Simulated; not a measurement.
# CH4AlNO (SMILES C1[NH][AlH][O]1) at MP2/def2-SVPD

What is the vertical singlet–triplet gap of CH4AlNO at MP2/def2-SVPD? 

The results are computed with an electronic-structure code.

93 further runs of the same task are left out: 93 set aside as unsound or not needed.

**1. The system as given**

CH4AlNO has 8 atoms, charge 0, and is taken as a singlet. As SMILES, `C1[NH][AlH][O]1`. The coordinates come from a PBE0-D4/def2-TZVP relaxation.

Bond lengths: C1–N2 1.466 Å, N2–Al3 1.758 Å, C1–O4 1.423 Å, Al3–O4 1.732 Å, C1–H5 1.099 Å, C1–H6 1.099 Å, N2–H7 1.002 Å, Al3–H8 1.569 Å. Some angles: C1–N2–Al3 87.4°, N2–C1–O4 102.5°, N2–Al3–O4 80.4°, C1–O4–Al3 89.8°, C1–N2–H7 120.2°, Al3–N2–H7 152.4°, N2–C1–H5 112.7°, N2–C1–H6 112.7°, O4–C1–H5 109.9°, O4–C1–H6 109.9°.

**2. A single-point energy at MP2/def2-SVPD**

Contents of job.yaml:

```yaml
crystal:
  periodic: [false, false, false]
  atoms:
    - {symbol: C, position_ang: [-0.254000, 0.762000, -0.440000]}
    - {symbol: N, position_ang: [0.576900, 0.253100, 0.654700]}
    - {symbol: Al, position_ang: [0.036100, -1.359500, 0.209100]}
    - {symbol: O, position_ang: [-0.820500, -0.429100, -0.975000]}
    - {symbol: H, position_ang: [0.332400, 1.276900, -1.213500]}
    - {symbol: H, position_ang: [-1.052500, 1.431000, -0.090700]}
    - {symbol: H, position_ang: [1.107700, 0.887000, 1.221500]}
    - {symbol: H, position_ang: [0.166000, -2.878600, 0.578000]}
basis:
  gaussian: {orbitals: def2-SVPD}
correlation: {method: mp2, frozen_orbitals: {Al: 5, C: 1, H: 0, "N": 1, O: 1}}
accuracy: high
```

Started as:

```
dft run job.yaml --threads 1 --pin off --max-ram 3480MiB --events-out events.jsonl --progress --plain --runs-dir runs
```

The log of the run:

```text
Warning: RAYON_NUM_THREADS=1 ignored (pool sized by the plan → 1); use --threads N
Functional definition: HF
  name "HF"
  exchange = exact_x
  correlation = 0
2397 factors; integrals over basis functions are off by at most 3.4e-9 eV
mean field evaluation 1: about -11186.8410 eV, gradient 4.4e1 eV
mean field evaluation 2: about -11186.8473 eV, gradient 4.4e1 eV
mean field evaluation 4: about -11191.0617 eV, gradient 3.3e0 eV
mean field evaluation 8: about -11191.1032 eV, gradient 6.5e-2 eV
mean field -11191.10328225 eV, -411.2654600203 hartree, gradient 1.8e-8 eV, S^2 0.000000; 0 other end points of the search recorded, 0 dependent functions left out
8 core orbitals not correlated: weight in the atoms' cores, before any rotation towards them, 1.000 or more for the frozen orbitals, at most 0.000 for the correlated occupied ones
reference -11191.10328225 eV, -411.2654600203 hartree; 11, 11 occupied and 100, 100 virtual orbitals, 2397 factors
second order -15.66750533 eV of doubles, -0.00000000 eV of singles
Total energy: -11206.77078758 eV, -411.8412302214 hartree
```

It took 5.4 s on 1 thread of Arm Neoverse V2, shared host; peak memory 0.36 GiB.

**3. The triplet at the same level**

Contents of job.yaml:

```yaml
basis:
  gaussian:
    orbitals: def2-SVPD
crystal:
  periodic: [false, false, false]
  atoms:
    - {symbol: C, position_ang: [-0.254000, 0.762000, -0.440000]}
    - {symbol: "N", position_ang: [0.576900, 0.253100, 0.654700]}
    - {symbol: Al, position_ang: [0.036100, -1.359500, 0.209100]}
    - {symbol: O, position_ang: [-0.820500, -0.429100, -0.975000]}
    - {symbol: H, position_ang: [0.332400, 1.276900, -1.213500]}
    - {symbol: H, position_ang: [-1.052500, 1.431000, -0.090700]}
    - {symbol: H, position_ang: [1.107700, 0.887000, 1.221500]}
    - {symbol: H, position_ang: [0.166000, -2.878600, 0.578000]}
magnetization:
  spin_polarized: true
  initial_magnetization: 2
correlation:
  method: mp2
  frozen_orbitals: {Al: 5, C: 1, H: 0, "N": 1, O: 1}
accuracy: high
```

Started as:

```
dft run job.yaml --threads 1 --pin off --max-ram 3480MiB --events-out events.jsonl --progress --plain --runs-dir runs
```

The log of the run, shortened:

```text
Warning: RAYON_NUM_THREADS=1 ignored (pool sized by the plan → 1); use --threads N
Functional definition: HF
  name "HF"
[...]
2397 factors; integrals over basis functions are off by at most 3.4e-9 eV
[...]
mean field -11186.78766399 eV, -411.1068639746 hartree, gradient 5.5e-8 eV, S^2 2.043254; 12 other end points of the search recorded, 0 dependent functions left out
8 core orbitals not correlated: weight in the atoms' cores, before any rotation towards them, 1.000 or more for the frozen orbitals, at most 0.000 for the correlated occupied ones
reference -11186.78766399 eV, -411.1068639746 hartree; 12, 10 occupied and 99, 101 virtual orbitals, 2397 factors
second order -14.42693080 eV of doubles, -0.00000000 eV of singles
Total energy: -11201.21459479 eV, -411.6370439024 hartree
```

Wall time 41 s (1 thread of Arm Neoverse V2, shared host); peak memory 0.49 GiB.

**4. Summary of results**

At MP2/def2-SVPD, 8 core orbitals frozen:

| quantity | value |
| --- | --- |
| singlet: total energy | -411.84123 Eh |
| singlet: correlation energy (8 core orbitals frozen) | -575.8 mEh |
| triplet: total energy | -411.63704 Eh |
| triplet: correlation energy (8 core orbitals frozen) | -530.2 mEh |
| triplet: ⟨S²⟩ of the reference determinant | 2.043 |
| vertical energy of the triplet above the singlet | 5.556 eV |

At this shape the triplet lies 5.56 eV (536 kJ/mol) above the singlet.
